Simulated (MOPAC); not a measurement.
# C5H9NO (SMILES CN/C=C/C(C)=O) at 6 levels

We compute a comparison of 6 runs (AM1, MNDO, PM6, PM6-D3H4, PM6-ORG, RM1) of C5H9NO. 

Program for the calculation: MOPAC 23.2.5.

4 further runs of the same task are left out: 1 that didn't finish, 3 set aside as unsound or not needed.

**1. The molecule**

C5H9NO: 16 atoms, total charge 0, spin state singlet. As SMILES, `CN/C=C/C(C)=O`. The shape comes from a force field and isn't a relaxed structure. This is one conformer, not always the lowest.

Bond lengths: C1–N2 1.508 Å, N2–C3 1.377 Å, C3–C4 1.328 Å, C4–C5 1.483 Å, C5–C6 1.518 Å, C5–O7 1.228 Å, C1–H8 1.068 Å, C1–H9 1.071 Å, C1–H10 1.113 Å, N2–H11 0.997 Å, C3–H12 1.115 Å, C4–H13 1.103 Å, C6–H14 1.118 Å, C6–H15 1.104 Å, C6–H16 1.118 Å. Some angles: C1–N2–C3 125.5°, N2–C3–C4 126.2°, C3–C4–C5 124.0°, C4–C5–C6 120.7°, C4–C5–O7 119.5°, C6–C5–O7 119.7°, C1–N2–H11 115.1°, C3–N2–H11 114.5°, N2–C1–H8 106.6°, N2–C1–H9 108.5°.

**2. Energy and forces at AM1 (run 1)**

File calc.mop:

```
AM1 DISP GRADIENTS BONDS 1SCF AUX(PRECISION=6) THREADS=1
gradient of C5H9NO

C 0.888200 1 -2.657400 1 -0.677600 1
N 0.295200 1 -1.353700 1 -1.149400 1
C -0.039100 1 -0.289500 1 -0.342800 1
C -0.171200 1 0.975500 1 -0.726100 1
C -0.577200 1 2.077900 1 0.178800 1
C -0.697200 1 1.847500 1 1.674800 1
O -0.724600 1 3.209200 1 -0.275800 1
H 0.862700 1 -3.323500 1 -1.512400 1
H 1.878900 1 -2.469900 1 -0.315600 1
H 0.249300 1 -3.014400 1 0.161300 1
H 0.508000 1 -1.108100 1 -2.092000 1
H -0.027700 1 -0.567900 1 0.737000 1
H -0.257500 1 1.268400 1 -1.786100 1
H -1.507900 1 1.108500 1 1.889400 1
H 0.260000 1 1.476800 1 2.081500 1
H -0.962700 1 2.797900 1 2.199400 1
```

The run is started by

```bash
mopac calc.mop
```

calc.out:

```text
MOPAC v23.2.5
AM1 CALCULATION RESULTS
[...]
           Empirical Formula: C5 H9 N O  =    16 atoms
      MOLECULAR POINT GROUP   :   C1
[...]
     SCF FIELD WAS ACHIEVED
[...]
                              SUM =        -17.70774 KCAL/MOL = FINAL HEAT OF FORMATION
          TOTAL ENERGY            =      -1290.79149 EV
          ELECTRONIC ENERGY       =      -4972.18171 EV
          CORE-CORE REPULSION     =       3681.39022 EV
          COSMO AREA              =        151.17 SQUARE ANGSTROMS
          COSMO VOLUME            =        138.21 CUBIC ANGSTROMS
          GRADIENT NORM           =        177.29807          =       44.32452 PER ATOM
          IONIZATION POTENTIAL    =          8.920490 EV
          HOMO LUMO ENERGIES (EV) =         -8.920  0.444
          NO. OF FILLED LEVELS    =         20
          MOLECULAR WEIGHT        =         99.1322         POINT GROUP:  C1
[...]
 DIPOLE           X         Y         Z       TOTAL
 POINT-CHG.     1.167    -4.799     1.067     5.052
 HYBRID         0.285    -0.187    -0.141     0.369
 SUM            1.452    -4.986     0.926     5.275
[...]
 * JOB ENDED NORMALLY *
[...]
```

Wall time 0.04 s (1 thread of Arm Neoverse N1, shared host).

**3. Energy and forces at MNDO (run 2)**

File c5h9no.mop:

```
MNDO 1SCF BONDS DISP GRADIENTS AUX(PRECISION=6) THREADS=1
C5H9NO

C 0.888200 1 -2.657400 1 -0.677600 1
N 0.295200 1 -1.353700 1 -1.149400 1
C -0.039100 1 -0.289500 1 -0.342800 1
C -0.171200 1 0.975500 1 -0.726100 1
C -0.577200 1 2.077900 1 0.178800 1
C -0.697200 1 1.847500 1 1.674800 1
O -0.724600 1 3.209200 1 -0.275800 1
H 0.862700 1 -3.323500 1 -1.512400 1
H 1.878900 1 -2.469900 1 -0.315600 1
H 0.249300 1 -3.014400 1 0.161300 1
H 0.508000 1 -1.108100 1 -2.092000 1
H -0.027700 1 -0.567900 1 0.737000 1
H -0.257500 1 1.268400 1 -1.786100 1
H -1.507900 1 1.108500 1 1.889400 1
H 0.260000 1 1.476800 1 2.081500 1
H -0.962700 1 2.797900 1 2.199400 1
```

The run is started by

```bash
mopac c5h9no.mop
```

c5h9no.out:

```text
MOPAC v23.2.5
MNDO CALCULATION RESULTS
[...]
           Empirical Formula: C5 H9 N O  =    16 atoms
      MOLECULAR POINT GROUP   :   C1
[...]
     SCF FIELD WAS ACHIEVED
[...]
                              SUM =        -16.07679 KCAL/MOL = FINAL HEAT OF FORMATION
          TOTAL ENERGY            =      -1295.66091 EV
          ELECTRONIC ENERGY       =      -4985.71317 EV
          CORE-CORE REPULSION     =       3690.05226 EV
          COSMO AREA              =        151.17 SQUARE ANGSTROMS
          COSMO VOLUME            =        138.21 CUBIC ANGSTROMS
          GRADIENT NORM           =        154.15199          =       38.53800 PER ATOM
          IONIZATION POTENTIAL    =          9.054781 EV
          HOMO LUMO ENERGIES (EV) =         -9.055  0.345
          NO. OF FILLED LEVELS    =         20
          MOLECULAR WEIGHT        =         99.1322         POINT GROUP:  C1
[...]
 DIPOLE           X         Y         Z       TOTAL
 POINT-CHG.     1.116    -4.481     0.876     4.701
 HYBRID         0.322    -0.238    -0.119     0.418
 SUM            1.439    -4.720     0.757     4.992
[...]
 * JOB ENDED NORMALLY *
[...]
```

Wall time 0.04 s (1 thread of Arm Neoverse N1, shared host).

Runs 3 to 4 aren't shown in full; the table further down has their settings and results.

**4. Energy and forces at PM6-ORG (run 5)**

File input.mop:

```
DISP GRADIENTS BONDS 1SCF PM6-ORG THREADS=1 AUX(PRECISION=6)
job C5H9NO
CNC=CC(C)=O
C 0.888200 1 -2.657400 1 -0.677600 1
N 0.295200 1 -1.353700 1 -1.149400 1
C -0.039100 1 -0.289500 1 -0.342800 1
C -0.171200 1 0.975500 1 -0.726100 1
C -0.577200 1 2.077900 1 0.178800 1
C -0.697200 1 1.847500 1 1.674800 1
O -0.724600 1 3.209200 1 -0.275800 1
H 0.862700 1 -3.323500 1 -1.512400 1
H 1.878900 1 -2.469900 1 -0.315600 1
H 0.249300 1 -3.014400 1 0.161300 1
H 0.508000 1 -1.108100 1 -2.092000 1
H -0.027700 1 -0.567900 1 0.737000 1
H -0.257500 1 1.268400 1 -1.786100 1
H -1.507900 1 1.108500 1 1.889400 1
H 0.260000 1 1.476800 1 2.081500 1
H -0.962700 1 2.797900 1 2.199400 1
```

The run is started by

```bash
mopac input.mop
```

input.out:

```text
MOPAC v23.2.5
PM6-ORG CALCULATION RESULTS
[...]
           Empirical Formula: C5 H9 N O  =    16 atoms
      MOLECULAR POINT GROUP   :   C1
[...]
     SCF FIELD WAS ACHIEVED
[...]
                              SUM =        -22.63106 KCAL/MOL = FINAL HEAT OF FORMATION
          TOTAL ENERGY            =      -1204.97053 EV
          ELECTRONIC ENERGY       =      -4930.35656 EV
          CORE-CORE REPULSION     =       3725.38603 EV
          COSMO AREA              =        151.17 SQUARE ANGSTROMS
          COSMO VOLUME            =        138.21 CUBIC ANGSTROMS
          GRADIENT NORM           =        150.09894          =       37.52474 PER ATOM
          IONIZATION POTENTIAL    =          8.603880 EV
          HOMO LUMO ENERGIES (EV) =         -8.604  0.322
          NO. OF FILLED LEVELS    =         20
          MOLECULAR WEIGHT        =         99.1322         POINT GROUP:  C1
[...]
 DIPOLE           X         Y         Z       TOTAL
 POINT-CHG.     1.347    -6.000     1.332     6.292
 HYBRID         0.189     0.064    -0.300     0.360
 SUM            1.536    -5.936     1.032     6.218
[...]
 * JOB ENDED NORMALLY *
[...]
```

It took 0.06 s on 1 thread of Arm Neoverse N1, shared host.

**5. Energy and forces at RM1 (run 6)**

File job.mop:

```
RM1 GRADIENTS 1SCF DISP BONDS AUX(PRECISION=6) T=10M THREADS=1
RM1 gradient

C      0.888200 1    -2.657400 1    -0.677600 1
N      0.295200 1    -1.353700 1    -1.149400 1
C     -0.039100 1    -0.289500 1    -0.342800 1
C     -0.171200 1     0.975500 1    -0.726100 1
C     -0.577200 1     2.077900 1     0.178800 1
C     -0.697200 1     1.847500 1     1.674800 1
O     -0.724600 1     3.209200 1    -0.275800 1
H      0.862700 1    -3.323500 1    -1.512400 1
H      1.878900 1    -2.469900 1    -0.315600 1
H      0.249300 1    -3.014400 1     0.161300 1
H      0.508000 1    -1.108100 1    -2.092000 1
H     -0.027700 1    -0.567900 1     0.737000 1
H     -0.257500 1     1.268400 1    -1.786100 1
H     -1.507900 1     1.108500 1     1.889400 1
H      0.260000 1     1.476800 1     2.081500 1
H     -0.962700 1     2.797900 1     2.199400 1
```

The run is started by

```bash
mopac job.mop
```

job.out:

```text
MOPAC v23.2.5
RM1 CALCULATION RESULTS
[...]
           Empirical Formula: C5 H9 N O  =    16 atoms
      MOLECULAR POINT GROUP   :   C1
[...]
     SCF FIELD WAS ACHIEVED
[...]
                              SUM =        -24.28992 KCAL/MOL = FINAL HEAT OF FORMATION
          TOTAL ENERGY            =      -1280.03366 EV
          ELECTRONIC ENERGY       =      -4993.03119 EV
          CORE-CORE REPULSION     =       3712.99754 EV
          COSMO AREA              =        151.17 SQUARE ANGSTROMS
          COSMO VOLUME            =        138.21 CUBIC ANGSTROMS
          GRADIENT NORM           =        130.13755          =       32.53439 PER ATOM
          IONIZATION POTENTIAL    =          8.770371 EV
          HOMO LUMO ENERGIES (EV) =         -8.770  0.630
          NO. OF FILLED LEVELS    =         20
          MOLECULAR WEIGHT        =         99.1322         POINT GROUP:  C1
[...]
 DIPOLE           X         Y         Z       TOTAL
 POINT-CHG.     1.212    -5.006     1.053     5.257
 HYBRID         0.222    -0.249    -0.132     0.359
 SUM            1.433    -5.255     0.920     5.524
[...]
 * JOB ENDED NORMALLY *
[...]
```

It took 0.04 s on 1 thread of Arm Neoverse N1, shared host.

**6. The series**

```
run     level  heat of formation (kcal/mol)  dipole moment (D)  HOMO energy (eV)  LUMO energy (eV)  wall time
  1       AM1                        -17.71               5.27             -8.92              0.44     0.04 s
  2      MNDO                        -16.08               4.99             -9.05              0.34     0.04 s
  3       PM6                        -26.98               6.78             -8.97              0.19     0.04 s
  4  PM6-D3H4                        -17.84               6.78             -8.97              0.19     0.06 s
  5   PM6-ORG                        -22.63               6.22             -8.60              0.32     0.06 s
  6       RM1                        -24.29               5.52             -8.77              0.63     0.04 s
```

**7. Summary of results**

| quantity | value |
| --- | --- |
| run 6: total energy | -47.04037 Eh |
| run 6: dipole moment | 5.52 D |
| run 6: HOMO energy | -8.77 eV |
| run 6: LUMO energy | 0.63 eV |
| run 6: HOMO–LUMO gap | 9.40 eV |
| run 6: heat of formation at this unrelaxed shape | -24.3 kcal/mol |
| run 6: largest force on an atom | 3.351 eV/Å |

**Reading.** The dipole moment (its size) runs from 4.99 D (MNDO) to 6.78 D (PM6). The HOMO–LUMO gap runs from 8.93 eV (PM6-ORG) to 9.40 eV (MNDO). Force-field and semi-empirical energies have zeros of their own, so their totals don't compare. All runs together took 0.28 s, the longest 0.06 s.
